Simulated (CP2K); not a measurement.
# C2H7BClFSi (SMILES CC([SiH3])(Cl)BF): PM3

What is the energy difference between two shapes of C2H7BClFSi at PM3? 

The calculation is run with CP2K 2026.2.

2 further runs of the same task are left out: 1 that didn't finish, 1 set aside as unsound or not needed.

**1. Starting point**

The species is C2H7BClFSi (13 atoms), meant as a singlet with charge 0. As SMILES, `CC([SiH3])(Cl)BF`. The shape comes from a force field and isn't a relaxed structure. This is one conformer, not always the lowest.

Bond lengths: C1–C2 1.508 Å, C2–Si3 1.851 Å, C2–Cl4 1.731 Å, C2–B5 1.599 Å, B5–F6 1.434 Å, C1–H7 1.097 Å, C1–H8 1.064 Å, C1–H9 1.177 Å, Si3–H10 1.458 Å, Si3–H11 1.511 Å, Si3–H12 1.485 Å, B5–H13 1.222 Å. Some angles: C1–C2–Si3 107.4°, C1–C2–Cl4 113.0°, C1–C2–B5 110.8°, Si3–C2–Cl4 107.6°, Si3–C2–B5 109.4°, Cl4–C2–B5 108.5°, C2–B5–F6 121.9°, C2–C1–H7 113.1°, C2–C1–H8 112.1°, C2–C1–H9 105.8°.

**2. Energy and gradient at PM3**

run.py

```python
import numpy as np
from ase import Atoms
from ase.calculators.cp2k import CP2K

atoms = Atoms(['C', 'C', 'Si', 'Cl', 'B', 'F', 'H', 'H', 'H', 'H', 'H', 'H', 'H'],
              positions=[(-0.989900, -0.193900, -1.050000),
                         (-0.341900, 0.231000, 0.243500),
                         (0.780500, -1.140400, 0.778600),
                         (-1.484900, 0.497800, 1.515700),
                         (0.511800, 1.567400, 0.038600),
                         (1.562000, 1.655000, -0.934200),
                         (-0.271700, -0.326700, -1.868400),
                         (-1.598100, -1.057800, -0.927700),
                         (-1.724100, 0.677900, -1.342900),
                         (0.042000, -2.374500, 1.019200),
                         (1.458600, -0.764500, 2.075000),
                         (1.853400, -1.364900, -0.223800),
                         (0.222800, 2.558700, 0.691200)])
atoms.set_cell([11.6, 12.9, 11.9])
atoms.center()
inp = """
&FORCE_EVAL
   METHOD QUICKSTEP
   &DFT
      &QS
         METHOD PM3
         EPS_DEFAULT 1.0E-10
         &SE
            &COULOMB
               CUTOFF [angstrom] 50
               RC_RANGE [angstrom] 0
            &END COULOMB
            &EXCHANGE
               CUTOFF [angstrom] 50
               RC_RANGE [angstrom] 0
            &END EXCHANGE
         &END SE
      &END QS
      &POISSON
         PERIODIC NONE
         POISSON_SOLVER ANALYTIC
      &END POISSON
      &SCF
         SCF_GUESS ATOMIC
         EPS_SCF 1.0E-07
         MAX_SCF 100
         ADDED_MOS 2
         &DIAGONALIZATION
            ALGORITHM STANDARD
         &END DIAGONALIZATION
         &MIXING
            METHOD DIRECT_P_MIXING
            ALPHA 0.4
         &END MIXING
      &END SCF
      &PRINT
         &MOMENTS
            PERIODIC F
            REFERENCE COM
            MAX_MOMENT 1
         &END MOMENTS
         &MO ON
            ENERGIES T
            OCCUPATION_NUMBERS T
            NDIGITS 6
            &EACH
               QS_SCF 0
            &END EACH
            ADD_LAST NUMERIC
         &END MO
         &HIRSHFELD OFF
         &END HIRSHFELD
      &END PRINT
   &END DFT
   &SUBSYS
   &END SUBSYS
&END FORCE_EVAL
"""
cp2k = CP2K(command="cp2k.psmp -s", label="gas", inp=inp, basis_set=None, basis_set_file=None, potential_file=None, pseudo_potential=None, xc=None, cutoff=None, max_scf=None, charge=None, uks=False,
            force_eval_method=None, print_level="LOW", poisson_solver=None, stress_tensor=False)
atoms.calc = cp2k
e = atoms.get_potential_energy()
f = atoms.get_forces()
print(f"energy = {e:.6f} eV")
print("forces (eV/angstrom):")
for s, v in zip(atoms.get_chemical_symbols(), f):
    print(f"{s:2s} {v[0]:10.5f} {v[1]:10.5f} {v[2]:10.5f}")
```

The run is started by

```console
$ OMP_NUM_THREADS=1 python run.py
```

The log of the run:

```text
energy = -1233.650015 eV
forces (eV/angstrom):
C    -0.93241    3.08152    0.03458
C     0.89486    0.15774   -0.89157
Si    0.46473    0.37743    0.56530
Cl   -0.30331   -0.07038    0.08922
B     1.94198    0.28880   -1.84214
F    -2.62574   -0.39756    2.26691
H    -0.02408   -0.01593    0.11921
H    -0.51599   -1.00006    0.04283
H     1.18679   -1.54185    0.16954
H    -0.24102   -0.38463   -0.00374
H    -0.07888   -0.02716   -0.16409
H     0.04261   -0.05986   -0.11595
H     0.19046   -0.40806   -0.27010
```

gas.out:

```text
CP2K| version string:                                       CP2K version 2026.2
 CP2K| Input file name                                                   gas.inp

 GLOBAL| Basis set file name                                           BASIS_SET
 GLOBAL| Potential file name                                           POTENTIAL
 GLOBAL| Coordinate file name                                      __STD_INPUT__
 GLOBAL| Method name                                                        CP2K
 GLOBAL| Project name                                                        gas
 GLOBAL| Run type                                                   ENERGY_FORCE
 GLOBAL| FFT library                                                       FFTW3
 GLOBAL| Diagonalization library                                       ScaLAPACK
 GLOBAL| Global print level                                                  LOW
 GLOBAL| Total number of message passing processes                             1
 GLOBAL| Number of threads for this process                                    1
 GLOBAL| CPU model name           Intel(R) Xeon(R) Platinum 8259CL CPU @ 2.50GHz

 GENERATE|  Preliminary Number of Bonds generated:                             0
 GENERATE|  Achieved consistency in connectivity generation.

[... 3 lines left out ...]
 *** WARNING in qs_kind_types.F:2264 :: Information provided in the input ***
[... 5 lines left out ...]
 *** WARNING in qs_kind_types.F:2264 :: Information provided in the input ***
[... 5 lines left out ...]
 *** WARNING in qs_kind_types.F:2264 :: Information provided in the input ***
[... 81 lines left out ...]
  *** SCF run converged in    23 steps ***
[... 9 lines left out ...]
  Heat of formation [kcal/mol]:                               -86.92158453971290
[... 14 lines left out ...]
 SE_DIPOLE| Moment [a.u.]           0.12775364       0.24057379       0.06800120
[... 1 line left out ...]
 SE_DIPOLE| Derivative [a.u.]       0.00000000       0.00000000       0.00000000
[... 27 lines left out ...]
 -------------------------------------------------------------------------------
```

It took 2.3 s on 1 thread of Intel Xeon Platinum 8259CL at 2.50GHz (Skylake/Cascade Lake), shared host; peak memory 0.19 GiB.

**3. The distorted shape, same level**

cp2k_ase.py

```python
import numpy as np
from ase import Atoms
from ase.calculators.cp2k import CP2K

atoms = Atoms(['C', 'C', 'Si', 'Cl', 'B', 'F', 'H', 'H', 'H', 'H', 'H', 'H', 'H'],
              positions=[(-0.985456, -0.166524, -1.035614),
                         (-0.400679, 0.228215, 0.244108),
                         (0.781599, -1.149563, 0.794717),
                         (-1.458384, 0.465579, 1.529783),
                         (0.521778, 1.585571, 0.026351),
                         (1.573550, 1.677303, -0.926033),
                         (-0.288367, -0.344659, -1.866252),
                         (-1.579802, -1.047196, -0.907807),
                         (-1.739924, 0.682262, -1.346205),
                         (-0.002443, -2.381522, 1.051231),
                         (1.456881, -0.767047, 2.097134),
                         (1.873472, -1.386339, -0.250144),
                         (0.218934, 2.562039, 0.711114)])
atoms.set_cell([11.6, 12.9, 12.0])
atoms.center()
inp = """
&FORCE_EVAL
   METHOD QS
   &DFT
      CHARGE 0
      MULTIPLICITY 1
      ! Quickstep
      &QS
         METHOD PM3
         EPS_DEFAULT 1.0E-10
         &SE
            &COULOMB
               CUTOFF [angstrom] 50
               RC_RANGE [angstrom] 0
            &END COULOMB
            &EXCHANGE
               CUTOFF [angstrom] 50
               RC_RANGE [angstrom] 0
            &END EXCHANGE
         &END SE
      &END QS
      ! cluster boundary conditions
      &POISSON
         PERIODIC NONE
         POISSON_SOLVER ANALYTIC
      &END POISSON
      ! self-consistent field
      &SCF
         SCF_GUESS ATOMIC
         EPS_SCF 1.0E-07
         MAX_SCF 100
         ADDED_MOS 2
         &DIAGONALIZATION
            ALGORITHM STANDARD
         &END DIAGONALIZATION
         &MIXING
            METHOD DIRECT_P_MIXING
            ALPHA 0.4
         &END MIXING
      &END SCF
      ! extra output
      &PRINT
         &MOMENTS
            PERIODIC F
            REFERENCE COM
            MAX_MOMENT 1
         &END MOMENTS
         &MO ON
            ENERGIES T
            OCCUPATION_NUMBERS T
            NDIGITS 6
            &EACH
               QS_SCF 0
            &END EACH
            ADD_LAST NUMERIC
         &END MO
         &HIRSHFELD OFF
         &END HIRSHFELD
      &END PRINT
   &END DFT
   ! structure
   &SUBSYS
   &END SUBSYS
&END FORCE_EVAL
"""
cp2k = CP2K(command="cp2k.psmp -s", label="run", inp=inp, basis_set=None, basis_set_file=None, potential_file=None, pseudo_potential=None, xc=None, cutoff=None, max_scf=None, charge=None, uks=False,
            force_eval_method=None, print_level="LOW", poisson_solver=None, stress_tensor=False)
atoms.calc = cp2k
print("E / eV:", round(atoms.get_potential_energy(), 6))
forces = atoms.get_forces()
print(np.array2string(forces, precision=5, suppress_small=True))
print("largest force / (eV/A): %.4f" % np.linalg.norm(forces, axis=1).max())
```

The run is started by

```console
$ OMP_NUM_THREADS=1 python cp2k_ase.py
```

The log of the run:

```text
E / eV: -1233.517676
[[-2.10082  2.01452 -1.20409]
 [ 3.43164  1.00974 -0.2239 ]
 [ 0.38009  0.36897  0.08492]
 [-0.90781  0.10271  0.59227]
 [ 1.17309 -0.1916  -1.24743]
 [-2.53502 -0.47931  2.08701]
 [ 0.11947  0.20732  0.22075]
 [-0.57173 -0.86532 -0.05309]
 [ 1.26348 -1.4749   0.17175]
 [-0.00549 -0.16591 -0.06691]
 [-0.11168 -0.03556 -0.27901]
 [-0.40204  0.01899  0.32725]
 [ 0.26681 -0.50965 -0.40952]]
largest force / (eV/A): 3.5841
```

run.out:

```text
CP2K| version string:                                       CP2K version 2026.2
 CP2K| Input file name                                                   run.inp

 GLOBAL| Basis set file name                                           BASIS_SET
 GLOBAL| Potential file name                                           POTENTIAL
 GLOBAL| Coordinate file name                                      __STD_INPUT__
 GLOBAL| Method name                                                        CP2K
 GLOBAL| Project name                                                        run
 GLOBAL| Run type                                                   ENERGY_FORCE
 GLOBAL| FFT library                                                       FFTW3
 GLOBAL| Diagonalization library                                       ScaLAPACK
 GLOBAL| Global print level                                                  LOW
 GLOBAL| Total number of message passing processes                             1
 GLOBAL| Number of threads for this process                                    1
 GLOBAL| CPU model name           Intel(R) Xeon(R) Platinum 8259CL CPU @ 2.50GHz

 GENERATE|  Preliminary Number of Bonds generated:                             0
 GENERATE|  Achieved consistency in connectivity generation.

[... 3 lines left out ...]
 *** WARNING in qs_kind_types.F:2264 :: Information provided in the input ***
[... 5 lines left out ...]
 *** WARNING in qs_kind_types.F:2264 :: Information provided in the input ***
[... 5 lines left out ...]
 *** WARNING in qs_kind_types.F:2264 :: Information provided in the input ***
[... 83 lines left out ...]
  *** SCF run converged in    25 steps ***
[... 9 lines left out ...]
  Heat of formation [kcal/mol]:                               -83.86977164452948
[... 14 lines left out ...]
 SE_DIPOLE| Moment [a.u.]           0.10979652       0.19222039       0.06675673
[... 1 line left out ...]
 SE_DIPOLE| Derivative [a.u.]       0.00000000       0.00000000       0.00000000
[... 27 lines left out ...]
 -------------------------------------------------------------------------------
```

It took 2.5 s on 1 thread of Intel Xeon Platinum 8259CL at 2.50GHz (Skylake/Cascade Lake), shared host; peak memory 0.19 GiB.

**4. What came out**

At PM3:

| quantity | value |
| --- | --- |
| first shape: total energy | -45.33581 Eh |
| first shape: dipole moment | 0.71 D |
| first shape: HOMO energy | -9.73 eV |
| first shape: LUMO energy | -0.22 eV |
| first shape: HOMO–LUMO gap | 9.51 eV |
| first shape: heat of formation | -86.9 kcal/mol |
| distorted shape: total energy | -45.33094 Eh |
| distorted shape: dipole moment | 0.59 D |
| distorted shape: HOMO energy | -9.49 eV |
| distorted shape: LUMO energy | -0.19 eV |
| distorted shape: HOMO–LUMO gap | 9.30 eV |
| distorted shape: heat of formation | -83.9 kcal/mol |
| energy change with the atoms displaced | 0.132 eV |

With the atoms displaced the energy rises by 0.13 eV (12.8 kJ/mol). The first shape isn't relaxed at this level, so the change isn't measured from a minimum.
